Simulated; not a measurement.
# KTe7: one candidate of a structure search, part 3 of 3

Where does this trial cell of KTe7 go when cell and atoms are let free?

DFT PBE, scalar-relativistic, plane waves, PAW. The steps go on from the part before.

## 5. Variant: ecutwfc 700 eV, n_extra_bands 16, scf.algorithm density_mixing

File input.yaml:

```yaml
crystal:
  lattice:
    - [8.9299719159, 0.0, 0.0]
    - [-4.464985958, 7.7335825342, 0.0]
    - [0.0, 0.0, 4.0822967539]
  atoms:
    - { symbol: K, position: [0.0, 0.0, 0.5] }
    - { symbol: Te, position: [0.9954797783, 0.4977398892, 0.5] }
    - { symbol: Te, position: [0.5022601108, 0.4977398892, 0.5] }
    - { symbol: Te, position: [0.5022601108, 0.0045202217, 0.5] }
    - { symbol: Te, position: [0.1903935074, 0.3807870148, 0.0] }
    - { symbol: Te, position: [0.1903935074, 0.8096064926, 0.0] }
    - { symbol: Te, position: [0.6192129852, 0.8096064926, 0.0] }
    - { symbol: Te, position: [0.6666666667, 0.3333333333, 0.0] }
basis:
  ecutwfc: "700 eV"
kpoints:
  mp_grid: { grid: [6, 6, 10] }
hamiltonian:
  xc: pbe
scf:
  occupations: { method: gaussian, width: 0.1 }
  n_extra_bands: 16
  algorithm: density_mixing
output:
  forces: true
  eigenvalues: true
  stress: true
```

Command:

```bash
$ dft run input.yaml --threads 1 --pin off --max-ram 2560MiB --backend cpu --events-out ev --progress --plain --runs-dir out
```

Log, shortened:

```text
Warning: RAYON_NUM_THREADS=1 ignored (pool sized by the plan → 1); use --threads N
scf.n_extra_bands = 16 over 61 filled bands (N_el = 121.0): the run solves 77 bands
[...]
Pseudopotentials: kind: paw
Pseudopotential: K, paw, valence charge 9, recommended cutoff 420 eV (normal), K.paw
Pseudopotential: Te, paw, valence charge 16, recommended cutoff 420 eV (normal), Te.paw
Functional definition: PBE
[...]
Crystal: 8 atoms, lattice volume = 281.926 Å³
[...]
  atom   5  Te     0.00000000    -0.00033883    -0.00000000
  atom   6  Te    -0.00029343     0.00016941     0.00000000
  atom   7  Te     0.00029343     0.00016941     0.00000000
  atom   8  Te     0.00000000    -0.00000000    -0.00000000
[...]
--- Stress (GPa, compression-positive) ---
       -0.002948      -0.000000      -0.000000
        0.000000      -0.002948      -0.000000
       -0.000000      -0.000000      -0.004089
  P = ⅓ Tr σ = -0.0033 GPa (-0.033 kbar)
--- Band table (eV; the first three rows and the last of 42) ---
[...]
```

Run time: 2.5 min. Hardware: 1 thread of AMD EPYC 7B13 (Zen 3), shared host; peak memory 1.6 GiB.

```
    run     ending  energy change  pressure (GPa)  gap (eV)  force (eV/Å)  cycles     time
 step 4  converged              0             0.0      0.00          0.00       -  6.5 min
variant  converged  -0.9 meV/atom             0.0      0.00          0.00       7  2.5 min
```

Changing the cutoff, band count and solver moves the energy by -0.9 meV/atom. More plane waves (700 against 420 eV) lower the energy, so the reference carries at least that much basis error.

## 6. What came out

This closing draws on all 3 parts. Changes of volume or cell count from the first structure of part 1.

| quantity | value |
| --- | --- |
| symmetry at the end (tolerance 0.05 Å) | space group P-6m2 (No. 187) |
| conventional cell | a = 8.930 Å, b = 8.930 Å, c = 4.082 Å, α = 90.00°, β = 90.00°, γ = 120.00° |
| volume | 35.24 Å³/atom |
| energy over the elements | -0.02 eV/atom |
| gap on the mesh | none (metal) |

The space group P-6m2 (No. 187) is kept, and the volume per atom shrinks by 24.0 % from the first guess. The formation energy of this structure is too near zero to say whether it is bound against the elements. No finished test with a distortion of lower symmetry is shown, so the end may be a saddle point. Spin-orbit coupling is left out for Te.
